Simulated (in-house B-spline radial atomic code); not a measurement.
# Ds⁶⁺: excited configurations

Wanted: excitation energies of Ds⁶⁺ as differences of total energies (ΔSCF).

Method: Dirac-Hartree-Fock, average of configuration, Fermi nucleus, basis-set limit. Code: in-house B-spline radial atomic code version 1.

## Step 1: Starting point

- element: darmstadtium (Z = 110)
- charge: +6
- electrons: 104
- configuration: [Rn] 5f14 6d4
- Hamiltonian: Dirac-Coulomb
- nucleus: Fermi, rms radius 6.052 fm

Outer shells as boxes (Hund's rule):

[Rn] 5f14 6d4
```
[Rn] core
5f [↑↓][↑↓][↑↓][↑↓][↑↓][↑↓][↑↓]
6d [↑ ][↑ ][↑ ][↑ ][  ]
```

The boxes draw the filling by Hund's rule, which heavy ions in jj coupling don't follow; these runs average over all states of the configuration.

The configuration is taken from the isoelectronic series, and need not be the lowest at this charge.

Settings, as recorded:

```ini
Z = 110
electrons = 104.0
configuration = [Rn] 5f14 6d4
hamiltonian = dirac
method = hf
spin_polarised = False
nucleus = fermi
rms_radius = 6.0522139476378785
mass_number = 282
atomic_mass = 282.166174
speed_of_light = 137.035999084
```

This reference run was done before. Its total energy is -45028.382825 hartree, and its levels are (the highest eight at most):

| orbital | occupation | energy (eV) | <r> (bohr) |
| --- | --- | --- | --- |
| 5d5/2 | 6 | -340.04 | 0.6269 |
| 6s1/2 | 2 | -212.12 | 0.9803 |
| 6p1/2 | 2 | -171.46 | 1.042 |
| 5f5/2 | 6 | -149.88 | 0.7371 |
| 5f7/2 | 8 | -144.28 | 0.7543 |
| 6p3/2 | 4 | -130.18 | 1.246 |
| 6d3/2 | 1.6 | -82.914 | 1.515 |
| 6d5/2 | 2.4 | -79.554 | 1.585 |

## Step 2: Run with [Xe] 4f13 5d10 5f14 6s2 6p6 6d4 10s1

Changes to the settings of step 1:

```diff
@@ -2,3 +2,3 @@
 electrons = 104.0
-configuration = [Rn] 5f14 6d4
+configuration = [Xe] 4f13 5d10 5f14 6s2 6p6 6d4 10s1
 hamiltonian = dirac
```

Main fields of the result record, rounded:

```text
status: converged
scf [iteration, energy, orbital gradient]:
  - [1, -44972.0978387, 3.72]
  - [2, -44988.0125269, 0.469]
  - [3, -44991.6396636, 0.126]
  - [4, -44991.8239852, 0.054]
  - [5, -44991.8443915, 0.01]
  - [6, -44991.8460011, 0.00347]
  - [7, -44991.846185, 0.000444]
  - [8, -44991.8461872, 5.61e-05]
  - [9, -44991.8461872, 1.53e-06]
  - [10, -44991.8461872, 2.54e-07]
energy [hartree]: {"total": -44991.8461872, "kinetic": 62884.6190691, "nuclear": -122958.640078, "coulomb": 15725.8097419, "exact_exchange": -643.634920671}
breit [hartree]: {"gaunt": 82.55052, "retardation": -8.405775, "frequency_dependence": -2.355447}
qed [hartree]: {"self_energy": 78.64829, "uehling": -27.0812, "wichmann_kroll": 1.693836}
recoil [hartree]: 0.04332487
total_with_corrections [hartree]: -44866.7526336
orbitals [hartree, bohr; first row names the columns]:
  - ["name", "occ", "eps", "<r>"]
  - ["1s1/2", 2.0, -6738.543, 0.010168]
  - ["2s1/2", 2.0, -1369.145, 0.041709]
  - ["2p1/2", 2.0, -1330.2965, 0.032589]
  - ["2p3/2", 4.0, -970.52572, 0.045583]
  - ["3s1/2", 2.0, -372.35767, 0.11022]
  - ["3p1/2", 2.0, -353.94768, 0.10217]
  - ["3p3/2", 4.0, -266.6943, 0.12522]
  - ["3d3/2", 4.0, -238.4235, 0.10698]
  - ["3d5/2", 6.0, -223.25364, 0.11332]
  - ["4s1/2", 2.0, -110.33157, 0.23633]
  - ["4p1/2", 2.0, -101.42232, 0.2321]
  - ["4p3/2", 4.0, -76.374906, 0.27329]
  - ["4d3/2", 4.0, -62.557532, 0.26496]
  - ["4d5/2", 6.0, -58.399444, 0.27617]
  - ["5s1/2", 2.0, -31.504674, 0.47061]
  - ["5p1/2", 2.0, -27.502576, 0.47936]
  - ["5p3/2", 4.0, -20.424348, 0.55952]
  - ["4f5/2", 5.5714, -40.427418, 0.25706]
  - ["4f7/2", 7.4286, -39.224321, 0.26231]
  - ["5d3/2", 4.0, -14.505362, 0.59399]
  - ["5d5/2", 6.0, -13.456757, 0.61869]
  - ["5f5/2", 6.0, -6.3738849, 0.71441]
  - ["5f7/2", 8.0, -6.1553159, 0.73029]
  - ["6s1/2", 2.0, -8.4846118, 0.96451]
  - ["6p1/2", 2.0, -6.9558224, 1.0219]
  - ["6p3/2", 4.0, -5.3569637, 1.2145]
  - ["6d3/2", 1.6, -3.5392191, 1.4485]
  - ["6d5/2", 2.4, -3.3971904, 1.5122]
  - ["10s1/2", 1.0, -0.65804169, 8.0377]
sum_r [bohr^k]: {"-1": 1118.546, "1": 53.6826, "2": 110.4208}
energy_minus_base [hartree]: 36.5366376
energy_minus_base_with_corrections [hartree]: 36.5416361
```

It took 1.6 s on 1 thread, shared host.

energy_minus_base is the energy less that of the reference run.

## Step 3: Run with [Rn] 5f13 6d4 10p1

Changes to the settings of step 2:

```diff
@@ -2,3 +2,3 @@
 electrons = 104.0
-configuration = [Xe] 4f13 5d10 5f14 6s2 6p6 6d4 10s1
+configuration = [Rn] 5f13 6d4 10p1
 hamiltonian = dirac
```

Main fields:

```text
status: converged
scf [iteration, energy, orbital gradient]:
  - [1, -45005.658986, 3.72]
  - [2, -45021.198849, 0.394]
  - [3, -45023.5499944, 0.124]
  - [4, -45023.7104355, 0.0539]
  - [5, -45023.7304027, 0.0115]
  - [6, -45023.7320085, 0.0027]
  - [7, -45023.732108, 0.000652]
  - [8, -45023.7321152, 5.49e-05]
  - [9, -45023.7321152, 1.07e-06]
energy [hartree]: {"total": -45023.7321152, "kinetic": 62910.8178602, "nuclear": -123087.959623, "coulomb": 15800.236143, "exact_exchange": -646.826495847}
breit [hartree]: {"gaunt": 82.56375, "retardation": -8.405, "frequency_dependence": -2.353906}
qed [hartree]: {"self_energy": 78.63464, "uehling": -27.0776, "wichmann_kroll": 1.693613}
recoil [hartree]: 0.04331554
total_with_corrections [hartree]: -44898.6333016
orbitals [hartree, bohr; first row names the columns]:
  - ["name", "occ", "eps", "<r>"]
  - ["1s1/2", 2.0, -6737.3304, 0.010168]
  - ["2s1/2", 2.0, -1367.8588, 0.041708]
  - ["2p1/2", 2.0, -1329.0292, 0.032587]
  - ["2p3/2", 4.0, -969.23027, 0.045581]
  - ["3s1/2", 2.0, -371.00994, 0.11023]
  - ["3p1/2", 2.0, -352.60458, 0.10218]
  - ["3p3/2", 4.0, -265.37092, 0.12526]
  - ["3d3/2", 4.0, -237.09713, 0.10701]
  - ["3d5/2", 6.0, -221.92885, 0.11336]
  - ["4s1/2", 2.0, -109.3171, 0.23679]
  - ["4p1/2", 2.0, -100.40709, 0.23261]
  - ["4p3/2", 4.0, -75.50921, 0.27411]
  - ["4d3/2", 4.0, -61.689787, 0.26597]
  - ["4d5/2", 6.0, -57.567897, 0.27729]
  - ["5s1/2", 2.0, -31.134725, 0.47316]
  - ["5p1/2", 2.0, -27.142138, 0.48227]
  - ["5p3/2", 4.0, -20.177409, 0.5632]
  - ["4f5/2", 6.0, -39.437992, 0.25723]
  - ["4f7/2", 8.0, -38.249784, 0.26252]
  - ["5d3/2", 4.0, -14.274134, 0.59918]
  - ["5d5/2", 6.0, -13.248643, 0.62414]
  - ["6s1/2", 2.0, -8.4470757, 0.9696]
  - ["6p1/2", 2.0, -6.9264513, 1.0276]
  - ["6p3/2", 4.0, -5.3446057, 1.2203]
  - ["5f5/2", 5.5714, -6.2469012, 0.7268]
  - ["5f7/2", 7.4286, -6.0373045, 0.74291]
  - ["6d3/2", 1.6, -3.5351861, 1.4567]
  - ["6d5/2", 2.4, -3.3943764, 1.5205]
  - ["10p1/2", 0.33333, -0.60608119, 8.5929]
  - ["10p3/2", 0.66667, -0.56647069, 9.1982]
sum_r [bohr^k]: {"-1": 1119.721, "1": 54.51715, "2": 128.8429}
energy_minus_base [hartree]: 4.6507096
energy_minus_base_with_corrections [hartree]: 4.66096813
```

Run time: 1.7 s. Hardware: 1 thread, shared host.

Radial density 4πr²n(r) and radial functions P(r) = rR(r):

| r (bohr) | 4πr²n | 5f7/2 | 6d5/2 | 10p3/2 |
| --- | --- | --- | --- | --- |
| 0.00184 | 115.1 | 0.0000 | 0.0001 | 0.0015 |
| 0.00308 | 163.5 | 0.0000 | 0.0004 | 0.0035 |
| 0.00514 | 194.6 | 0.0000 | 0.0015 | 0.0079 |
| 0.00860 | 184.4 | 0.0002 | 0.0059 | 0.0165 |
| 0.0144 | 164.6 | 0.0016 | 0.0214 | 0.0296 |
| 0.0241 | 205.4 | 0.0095 | 0.0669 | 0.0390 |
| 0.0402 | 208.7 | 0.0478 | 0.1628 | 0.0205 |
| 0.0673 | 195.1 | 0.1905 | 0.2500 | -0.0352 |
| 0.113 | 202.9 | 0.5187 | 0.0742 | -0.0364 |
| 0.188 | 165.8 | 0.7210 | -0.3162 | 0.0636 |
| 0.315 | 105.8 | -0.0076 | -0.0024 | -0.0136 |
| 0.526 | 70.26 | -1.1685 | 0.4984 | -0.0772 |
| 0.880 | 32.52 | -1.0438 | -0.3874 | 0.1439 |
| 1.47 | 9.312 | -0.3023 | -0.9511 | -0.0790 |
| 2.46 | 0.5867 | -0.0235 | -0.3635 | -0.0780 |
| 4.12 | 0.01857 | -0.0002 | -0.0214 | 0.1597 |
| 6.88 | 0.01961 | 0.0000 | -0.0001 | -0.1715 |
| 11.5 | 0.1270 | 0.0000 | 0.0000 | 0.3778 |
| 19.3 | 4.108e-05 | 0.0000 | 0.0000 | 0.0074 |
| 32.2 | 1.172e-11 | 0.0000 | 0.0000 | 0.0000 |

Clear maxima of the radial density (full grid of the record): 0.0066, 0.031, 0.087, 0.24, 5.3, 8.9 bohr.

X-ray form factor of the spherical density:

| sinθ/λ (1/Å) | f (electrons) |
| --- | --- |
| 0 | 104.000 |
| 0.1 | 100.311 |
| 0.2 | 93.189 |
| 0.3 | 84.206 |
| 0.4 | 75.402 |
| 0.6 | 61.163 |
| 0.8 | 51.082 |
| 1 | 43.764 |
| 1.4 | 33.937 |
| 1.8 | 27.106 |
| 2.5 | 18.619 |
| 4 | 11.732 |
| 6 | 7.167 |

## Step 4: Configuration [Xe] 4f14 5d10 5f14 6s2 6p5 6d4 9p1

Changes to the settings of step 3:

```diff
@@ -2,3 +2,3 @@
 electrons = 104.0
-configuration = [Rn] 5f13 6d4 10p1
+configuration = [Xe] 4f14 5d10 5f14 6s2 6p5 6d4 9p1
 hamiltonian = dirac
```

Main fields:

```text
status: converged
scf [iteration, energy, orbital gradient]:
  - [1, -45007.1129503, 3.73]
  - [2, -45021.6872703, 0.375]
  - [3, -45023.7886748, 0.125]
  - [4, -45023.9311076, 0.0537]
  - [5, -45023.9496104, 0.0117]
  - [6, -45023.9510144, 0.00245]
  - [7, -45023.9510835, 0.000672]
  - [8, -45023.9510925, 5.4e-05]
  - [9, -45023.9510925, 1.39e-06]
  - [10, -45023.9510925, 2.24e-07]
energy [hartree]: {"total": -45023.9510925, "kinetic": 62907.4928769, "nuclear": -123111.153597, "coulomb": 15827.0869574, "exact_exchange": -647.377329657}
breit [hartree]: {"gaunt": 82.54197, "retardation": -8.401928, "frequency_dependence": -2.352689}
qed [hartree]: {"self_energy": 78.62864, "uehling": -27.0763, "wichmann_kroll": 1.693518}
recoil [hartree]: 0.04331699
total_with_corrections [hartree]: -44898.8745702
orbitals [hartree, bohr; first row names the columns]:
  - ["name", "occ", "eps", "<r>"]
  - ["1s1/2", 2.0, -6737.1009, 0.010168]
  - ["2s1/2", 2.0, -1367.5852, 0.041707]
  - ["2p1/2", 2.0, -1328.7639, 0.032587]
  - ["2p3/2", 4.0, -968.9513, 0.04558]
  - ["3s1/2", 2.0, -370.69834, 0.11023]
  - ["3p1/2", 2.0, -352.29474, 0.10218]
  - ["3p3/2", 4.0, -265.05879, 0.12526]
  - ["3d3/2", 4.0, -236.79024, 0.10701]
  - ["3d5/2", 6.0, -221.62018, 0.11336]
  - ["4s1/2", 2.0, -109.01049, 0.23681]
  - ["4p1/2", 2.0, -100.09964, 0.23263]
  - ["4p3/2", 4.0, -75.206705, 0.27415]
  - ["4d3/2", 4.0, -61.389637, 0.26601]
  - ["4d5/2", 6.0, -57.268776, 0.27734]
  - ["5s1/2", 2.0, -30.853864, 0.47367]
  - ["5p1/2", 2.0, -26.866575, 0.48324]
  - ["5p3/2", 4.0, -19.926161, 0.56501]
  - ["4f5/2", 6.0, -39.140039, 0.25704]
  - ["4f7/2", 8.0, -37.952156, 0.26232]
  - ["5d3/2", 4.0, -14.04984, 0.60067]
  - ["5d5/2", 6.0, -13.032782, 0.62605]
  - ["5f5/2", 6.0, -6.0319375, 0.73305]
  - ["5f7/2", 8.0, -5.8272818, 0.74977]
  - ["6s1/2", 2.0, -8.2364479, 0.97357]
  - ["6p1/2", 1.6667, -6.7723247, 1.0338]
  - ["6p3/2", 3.3333, -5.2310926, 1.2287]
  - ["6d3/2", 1.6, -3.4327819, 1.4751]
  - ["6d5/2", 2.4, -3.2939534, 1.5395]
  - ["9p1/2", 0.33333, -0.85463894, 6.0874]
  - ["9p3/2", 0.66667, -0.78851077, 6.6013]
sum_r [bohr^k]: {"-1": 1119.932, "1": 51.7696, "2": 84.4519}
energy_minus_base [hartree]: 4.43173229
energy_minus_base_with_corrections [hartree]: 4.41969953
```

Run time: 1.6 s. Hardware: 1 thread, shared host.

(Part 1 of 2 ends here.)
